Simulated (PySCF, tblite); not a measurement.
# C3H4BN2O3 radical: geometry, infrared bands and EPR parameters

What infrared bands and EPR parameters should C3H4BN2O3 radical (`COB([O])c1ncno1`) show?

Programs: tblite 0.8.0 and PySCF 2.14.0, with density-fitted response routines of our own. Each step states its level of theory. These are calculated values for one molecule in the gas phase, unless marked as measured. Atoms count from 0, in the outputs and in this text.

### 1 The starting structure

13 atoms, charge 0, multiplicity 2; geometry from: force field or distance geometry start.

Bonds of the start (Å): C0–O1 1.39, O1–B2 1.44, B2–O3 1.45, B2–C4 1.58, C4–N5 1.37, N5–C6 1.35, C6–N7 1.34, N7–O8 1.31, O8–C4 1.31, C0–H9 1.11, C0–H10 1.10, C0–H11 1.11, C6–H12 1.07.

### 2 Optimising the geometry with GFN2-xTB

What the job is given:

```
{"job": {"kind": "relax", "xc": "GFN2-xTB", "basis": "xTB"}, "charge": 0, "multiplicity": 2}
C      2.229400     0.224700    -0.415000
O      1.630500    -1.015100    -0.237400
B      0.549000    -1.023400     0.714500
O      0.687400    -1.345000     2.121300
C     -0.862800    -0.440300     0.293400
N     -1.107500     0.811500    -0.197300
C     -2.439200     0.846500    -0.418700
N     -2.969000    -0.336700    -0.074900
O     -1.990100    -1.103400     0.344000
H      2.984200     0.425600     0.380300
H      2.797900     0.222000    -1.361900
H      1.487700     1.056300    -0.378900
H     -3.001900     1.677900    -0.787200
```

On the command line:

```bash
$ OMP_NUM_THREADS=1 python probes_run.py task.json out
```

One launch serves the whole session: the jobs run in the order shown.

The program printed:

```text
step      E/eV     max force
  0    -752.07560    5.849
  1    -752.99427    2.483
  2    -752.92897    6.243
  3    -753.14489    0.707
  4    -753.17088    0.491
  5    -753.20512    0.439
  6    -753.21720    0.365
  7    -753.23767    0.364
  8    -753.24699    0.341
  9    -753.25693    0.356
 10    -753.26282    0.233
 11    -753.26681    0.122
 12    -753.26836    0.103
 13    -753.26921    0.105
 14    -753.27027    0.093
 15    -753.27188    0.156
 16    -753.27421    0.190
 17    -753.27683    0.185
 18    -753.27902    0.167
 19    -753.28043    0.114
 20    -753.28119    0.086
 21    -753.28183    0.089
 22    -753.28251    0.108
 23    -753.28324    0.114
 24    -753.28408    0.098
 25    -753.28513    0.099
 26    -753.28647    0.106
 27    -753.28818    0.139
 28    -753.29027    0.153
 29    -753.29266    0.140
 30    -753.29542    0.141
 31    -753.29879    0.155
 32    -753.30284    0.169
 33    -753.30745    0.227
 34    -753.31143    0.635
 35    -753.28585    1.146
 36    -753.32620    0.291
 37    -753.33371    0.213
 38    -753.35029    0.242
 39    -753.35722    0.272
 40    -753.36768    0.336
 41    -753.37827    0.232
 42    -753.38579    0.334
 43    -753.38935    0.392
 44    -753.39737    0.375
 45    -753.40982    0.231
 46    -753.41904    0.165
 47    -753.42465    0.215
 48    -753.42846    0.250
 49    -753.43231    0.162
 50    -753.43402    0.119
 51    -753.43543    0.091
 52    -753.43647    0.068
 53    -753.43683    0.045
 54    -753.43696    0.035
 55    -753.43707    0.025
 56    -753.43715    0.020
 57    -753.43721    0.024
 58    -753.43728    0.028
 59    -753.43736    0.034
 60    -753.43745    0.032
 61    -753.43756    0.026
 62    -753.43768    0.028
 63    -753.43780    0.035
 64    -753.43793    0.036
 65    -753.43806    0.028
 66    -753.43821    0.034
 67    -753.43835    0.033
 68    -753.43849    0.056
 69    -753.43869    0.086
 70    -753.43902    0.120
 71    -753.43957    0.146
 72    -753.44033    0.174
 73    -753.44129    0.154
 74    -753.44221    0.125
 75    -753.44268    0.101
 76    -753.44339    0.117
 77    -753.44402    0.071
 78    -753.44472    0.045
 79    -753.44491    0.035
 80    -753.44514    0.044
 81    -753.44533    0.032
 82    -753.44544    0.058
 83    -753.44565    0.033
 84    -753.44573    0.020
 85    -753.44576    0.015
 86    -753.44581    0.016
 87    -753.44586    0.021
 88    -753.44596    0.027
 89    -753.44609    0.031
 90    -753.44629    0.033
 91    -753.44648    0.072
 92    -753.44366    0.287
 93    -753.44683    0.040
 94    -753.44702    0.036
 95    -753.44763    0.061
 96    -753.44788    0.031
 97    -753.44804    0.026
 98    -753.44829    0.020
 99    -753.44831    0.016
100    -753.44835    0.017
101    -753.44839    0.018
102    -753.44845    0.020
103    -753.44854    0.025
104    -753.44874    0.041
105    -753.44903    0.058
106    -753.44938    0.059
107    -753.44968    0.029
108    -753.44979    0.030
109    -753.44992    0.029
110    -753.45009    0.024
111    -753.45047    0.048
112    -753.45063    0.120
113    -753.45105    0.065
114    -753.45130    0.043
115    -753.45172    0.038
116    -753.45215    0.047
117    -753.45230    0.033
118    -753.45241    0.021
119    -753.45244    0.026
120    -753.45248    0.020
121    -753.45251    0.014
122    -753.45254    0.009
```

Along the way: (not every step is listed) (the energy doesn't fall at every step)

| step | energy from step 0 (eV) | largest force (eV/Å) |
| --- | --- | --- |
| 0 | 0.0000 | 5.8485 |
| 1 | -0.9187 | 2.4829 |
| 2 | -0.8534 | 6.2432 |
| 3 | -1.0693 | 0.7072 |
| 4 | -1.0953 | 0.4910 |
| 5 | -1.1295 | 0.4388 |
| 6 | -1.1416 | 0.3648 |
| 7 | -1.1621 | 0.3642 |
| 8 | -1.1714 | 0.3408 |
| 18 | -1.2034 | 0.1667 |
| 28 | -1.2147 | 0.1533 |
| 38 | -1.2747 | 0.2421 |
| 48 | -1.3529 | 0.2500 |
| 58 | -1.3617 | 0.0283 |
| 68 | -1.3629 | 0.0555 |
| 78 | -1.3691 | 0.0454 |
| 88 | -1.3704 | 0.0268 |
| 98 | -1.3727 | 0.0204 |
| 108 | -1.3742 | 0.0300 |
| 117 | -1.3767 | 0.0326 |
| 118 | -1.3768 | 0.0209 |
| 119 | -1.3768 | 0.0262 |
| 120 | -1.3769 | 0.0204 |
| 121 | -1.3769 | 0.0144 |
| 122 | -1.3769 | 0.0086 |

Close pairs (by a distance rule), those that changed most:

| bond | before (Å) | after (Å) | change (Å) |
| --- | --- | --- | --- |
| B2–O3 | 1.450 | 1.258 | -0.192 |
| O1–B2 | 1.441 | 1.344 | -0.097 |
| B2–C4 | 1.584 | 1.664 | +0.079 |
| C4–N5 | 1.367 | 1.299 | -0.068 |
| N7–O8 | 1.312 | 1.357 | +0.045 |
| C6–N7 | 1.341 | 1.301 | -0.041 |
| C0–H9 | 1.115 | 1.092 | -0.022 |
| C0–H11 | 1.115 | 1.094 | -0.021 |

The end geometry stands in the next job.

### 3 Vibrational analysis with GFN2-xTB

What the job is given:

```
{"job": {"kind": "ir", "xc": "GFN2-xTB", "basis": "xTB"}, "charge": 0, "multiplicity": 2}
C      2.029448     0.335780    -0.436455
O      1.793019    -0.600851     0.578169
B      0.625857    -1.041202     1.077375
O      0.266626    -1.806236     2.008982
C     -0.740110    -0.425144     0.354118
N     -0.973514     0.840681     0.178414
C     -2.204882     0.823347    -0.394321
N     -2.682929    -0.376108    -0.550030
O     -1.727794    -1.201314    -0.052625
H      3.069935     0.651879    -0.332945
H      1.888224    -0.117839    -1.422543
H      1.376929     1.207531    -0.335646
H     -2.725197     1.709964    -0.690222
```

The program printed:

```text
mode    cm-1     km/mol
  1      33.8      1.80
  2      89.7      3.03
  3     114.5      1.48
  4     135.6      2.51
  5     155.4      2.56
  6     218.6      1.21
  7     275.7      4.58
  8     357.5     14.41
  9     500.2     69.09
 10     534.5     36.49
 11     653.1     10.80
 12     684.6     13.51
 13     861.7      1.19
 14     867.4     92.87
 15     932.3     59.50
 16     943.4     14.71
 17     985.9     15.22
 18    1081.4      1.82
 19    1119.4      2.81
 20    1128.0      2.27
 21    1139.4     14.62
 22    1170.8     58.73
 23    1254.3     78.54
 24    1390.5     25.39
 25    1397.8      0.93
 26    1449.3     11.70
 27    1454.9     28.28
 28    1508.2     65.59
 29    1583.5    160.48
 30    2941.4     25.26
 31    2952.8      7.50
 32    2975.1      0.19
 33    3202.1      0.04
```

The strongest bands and the atoms that carry them (share of the mass-weighted mode):

| cm⁻¹ | km/mol | atoms |
| --- | --- | --- |
| 500 | 69.1 | B2 73 %, O3 10 % |
| 534 | 36.5 | B2 55 %, O3 21 % |
| 867 | 92.9 | B2 39 %, O1 21 %, C0 19 %, O3 11 % |
| 932 | 59.5 | O8 26 %, N7 22 %, N5 15 %, C4 15 % |
| 1171 | 58.7 | C4 37 %, O8 26 %, O1 12 % |
| 1254 | 78.5 | N5 34 %, C6 33 %, C4 14 % |
| 1508 | 65.6 | C6 34 %, C4 21 %, N7 20 %, N5 18 % |
| 1584 | 160.5 | B2 61 %, O3 31 % |

### 4 g tensor and hyperfine couplings: B3LYP/pcH-1

Same as in step 3 but for these lines:

```diff
@@ -1,2 +1,2 @@
-{"job": {"kind": "ir", "xc": "GFN2-xTB", "basis": "xTB"}, "charge": 0, "multiplicity": 2}
+{"job": {"kind": "epr", "basis": "pcH-1"}, "charge": 0, "multiplicity": 2}
 C      2.029448     0.335780    -0.436455
```

With the program's defaults for keys left out, this is: UKS B3LYP, pcH-1 on B C H N O, non-relativistic, mean-field spin-orbit, GIAO.

The program printed:

```text
UKS, coarse grid
  cycle   1  E = -476.27909968  |g| = 9.47e-01
  cycle   2  E = -464.84262739  |g| = 3.18e+00
  cycle   3  E = -476.37868086  |g| = 7.46e-01
  cycle   4  E = -476.67676511  |g| = 3.81e-01
  cycle   5  E = -476.72332296  |g| = 1.67e-01
  cycle   6  E = -476.72551199  |g| = 1.62e-01
  cycle   7  E = -476.73346346  |g| = 1.02e-01
  cycle   8  E = -476.73862198  |g| = 2.67e-02
  cycle   9  E = -476.73890803  |g| = 1.31e-02
  cycle  10  E = -476.73896743  |g| = 6.80e-03
  cycle  11  E = -476.73899293  |g| = 2.51e-03
  cycle  12  E = -476.73899872  |g| = 1.76e-03
  cycle  13  E = -476.73900152  |g| = 6.60e-04
UKS, final grid
  cycle   1  E = -476.73897105  |g| = 1.16e-03
  cycle   2  E = -476.73896919  |g| = 2.52e-03
  cycle   3  E = -476.73897178  |g| = 2.23e-04
  cycle   4  E = -476.73897182  |g| = 1.39e-04
  cycle   5  E = -476.73897188  |g| = 8.96e-05
  cycle   6  E = -476.73897189  |g| = 3.53e-05
  cycle   7  E = -476.73897189  |g| = 1.16e-05
E = -476.73897189 Eh   <S^2> = 0.7551 (exact 0.7500)
g shifts (ppm)      1          2          3
  rmc          -305       -305       -305
  gc             -4         51         84
  oz_so         127       6781       9353
  total        -181       6526       9132
hyperfine (MHz)  atom isotope    a_iso     a_fc   dipolar eigenvalues
    0   13C      -2.67      -2.67     -0.87     -0.77      1.64
    1   17O      -6.45      -6.45    -19.65      8.64     11.01
    2   11B     -48.52     -48.52    -10.91     -4.16     15.06
    3   17O     -42.61     -42.61   -233.13    112.06    121.07
    4   13C     213.13     213.13    -16.06    -14.88     30.94
    5   14N      23.29      23.29     -2.44     -0.87      3.31
    6   13C      18.26      18.26     -2.68     -1.29      3.97
    7   14N      -0.16      -0.16     -1.39     -1.29      2.68
    8   17O      -9.12      -9.12     -4.75      1.67      3.08
    9    1H      10.73      10.73     -1.37     -0.64      2.01
   10    1H      -0.77      -0.77     -1.60     -1.01      2.61
   11    1H       2.64       2.64     -2.17     -0.98      3.14
   12    1H       0.47       0.47     -1.61     -0.69      2.30
```

Wall time 63 s (1 thread of Arm Neoverse V2, shared host); peak memory 1.1 GiB.

Principal g values 2.00214, 2.00885, 2.01145; g(iso) = 2.00748, against 2.00232 for a free electron.

Mean a(iso) over the nuclei that a row names, and the largest dipolar term of the row (other rows stand at the frozen geometry):

| nuclei | isotope | a(iso) (MHz) | a(iso) (G, at g = 2.0023) | largest dipolar term (MHz) |
| --- | --- | --- | --- | --- |
| C4 | 13C | 213.1 | 76.1 | 30.9 |
| B2 | 11B | -48.5 | -17.3 | 15.1 |
| O3 | 17O | -42.6 | -15.2 | -233.1 |
| N5 | 14N | 23.3 | 8.3 | 3.3 |
| C6 | 13C | 18.3 | 6.5 | 4.0 |
| O8 | 17O | -9.1 | -3.3 | -4.8 |
| O1 | 17O | -6.5 | -2.3 | -19.6 |
| H9, H10, H11 | 1H | 4.2 | 1.5 | 3.1 |
| C0 | 13C | -2.7 | -1.0 | 1.6 |
| H12 | 1H | 0.5 | 0.2 | 2.3 |
| N7 | 14N | -0.2 | -0.1 | 2.7 |

Mulliken spin populations:

C0 0.00; O1 0.04; B2 -0.06; O3 0.79; C4 0.17; N5 0.02; C6 0.01; N7 0.02; O8 0.00; H9 0.00; H10 0.00; H11 0.00; H12 0.00

In first order the couplings over 0.8 MHz of 11B, 14N, 1H give 48 distinct lines over 73.1 G, if the averaged nuclei exchange fast; the same motion can average rows kept apart here too.

Orbitals, density, ELF and potential are computed afterwards from the orbital file.

ELF in a plane through or near 8 of the atoms.

Ten even steps from '0' (0.00) to '9' (1.00):
```
0000000000000000000000000000
0000000000000000000000000000
0000000000000000000000000000
0000000000000000000000000000
0000000000000000000000000000
0000000001341000000599710000
0001598526996013112899950000
0005999968996057655799820000
0007999955993067785646300000
0003687644420157666364100000
0000000377751454740476420000
0000004882872882451025420000
0000004787727486543101100000
0000001211234621012200000000
0000000000476662000000000000
0000000001578884000000000000
0000000000257752000000000000
0000000000012210000000000000
0000000000000000000000000000
0000000000000000000000000000
```
The map spans 11.2 Å across and 10.5 Å up, centred on the molecule. Atoms in the plane (x, y in Å): O1 (-1.9, -0.7), B2 (-0.7, -1.4), O3 (-0.5, -2.6), C4 (0.7, -0.6), C6 (2.3, 0.7), H9 (-3.0, 1.0), H11 (-1.3, 1.3), H12 (2.9, 1.6).

On the surface of density 0.002 e/bohr³ the electrostatic potential runs from -1.32 V near N7 to 1.57 V near H12.

The spin density lies nearest to O3 68 %; C4 13 %.

### 5 Outcome

| quantity | value |
| --- | --- |
| strongest single infrared mode (GFN2-xTB) | 1584 cm⁻¹, 160 km/mol |
| zero-point energy (GFN2-xTB) | 51.6 kcal/mol |
| g(iso) (B3LYP) | 2.00748 |
| ⟨S²⟩ | 0.755 (exact 0.75) |
| largest a(iso) (averaged by class) | 13C on C4, 213.1 MHz |
| potential on the surface of density 0.002 e/bohr³, 1st and 99th percentile | -1.32 V and 1.57 V |

In words: Relaxing lowered the energy by 1.377 eV in 122 steps; the close pair that moved most is B2–O3, from 1.450 to 1.258 Å. All 33 modes are real, so the xTB geometry is a minimum. The strongest single mode, at 1584 cm⁻¹, moves mainly B2 and O3. GFN2-xTB is a fitted tight-binding method: band positions and strengths are rough. Its intensities can rank the bands wrongly. O3 carries the largest spin population, 0.79 e. The isotropic g lies 5.2 ppt above the free-electron value. These values are for one conformer; the search (at its own cheap level) found 2 more, at 1.12, 1.15 kcal/mol, and measured spectra average over such forms.
